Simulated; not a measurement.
# ReRh3: the cost of one run

Program: an electronic-structure code. Level of theory: DFT PBE, scalar-relativistic, plane waves, PAW. These are calculated values, not measurements.

### 1 Starting point

The structure is cubic, space group Fm-3m (No. 225). Conventional cell: a = 6.202 Å, b = 6.202 Å, c = 6.202 Å, α = 90.00°, β = 90.00°, γ = 90.00°. Re (site symmetry m-3m) has 8 Rh at 2.69 Å as nearest neighbours. Around Rh (site symmetry m-3m) lie 8 Rh at 2.69 Å. Rh (site symmetry -43m) has 4 Re at 2.69 Å and 4 Rh at 2.69 Å as nearest neighbours.

As a file:

```
Re Rh
1.0
     0.00000    3.10108    3.10108
     3.10108    0.00000    3.10108
     3.10108    3.10108    0.00000
Re Rh
1 3
Cartesian
  0.0000 0.0000 0.0000
  3.1011 3.1011 3.1011
  1.5505 1.5505 1.5505
  4.6516 4.6516 4.6516
```

This is candidate A: BiF3 (D0_3) type (Fm-3m, No. 225).

(A quick probe on a coarse mesh, which set the mesh and smearing, is not shown.)

### 3 Rough relaxation on the coarse mesh (candidate A)

input.yaml

```yaml
crystal:
  lattice:
    - [0.0, 3.1010781083, 3.1010781083]
    - [3.1010781083, 0.0, 3.1010781083]
    - [3.1010781083, 3.1010781083, 0.0]
  atoms:
    - { symbol: Re, position: [0.0, 0.0, 0.0] }
    - { symbol: Rh, position: [0.5, 0.5, 0.5] }
    - { symbol: Rh, position: [0.25, 0.25, 0.25] }
    - { symbol: Rh, position: [0.75, 0.75, 0.75] }
basis:
  ecutwfc: 420
kpoints:
  mp_grid: { grid: [6, 6, 6] }
hamiltonian:
  xc: pbe
scf:
  occupations: { method: gaussian, width: 0.1 }
  lower_state_search: "off"
output:
  forces: true
  stress: true
  eigenvalues: true
relax:
  adjacent_minimum: "off"
  f_tol: 0.04
  max_steps: 70
  cell: { stress_tol: 0.4 }
```

Run with:

```sh
$ dft run input.yaml --threads 1 --pin off --max-ram 2560MiB --backend cpu --events-out ev --progress --plain --runs-dir out
```

**Question.** How long does this run take on 1 thread of Arm Neoverse N1, shared host, and how much memory does it need?

About 17 s, with a peak of 0.34 GiB.
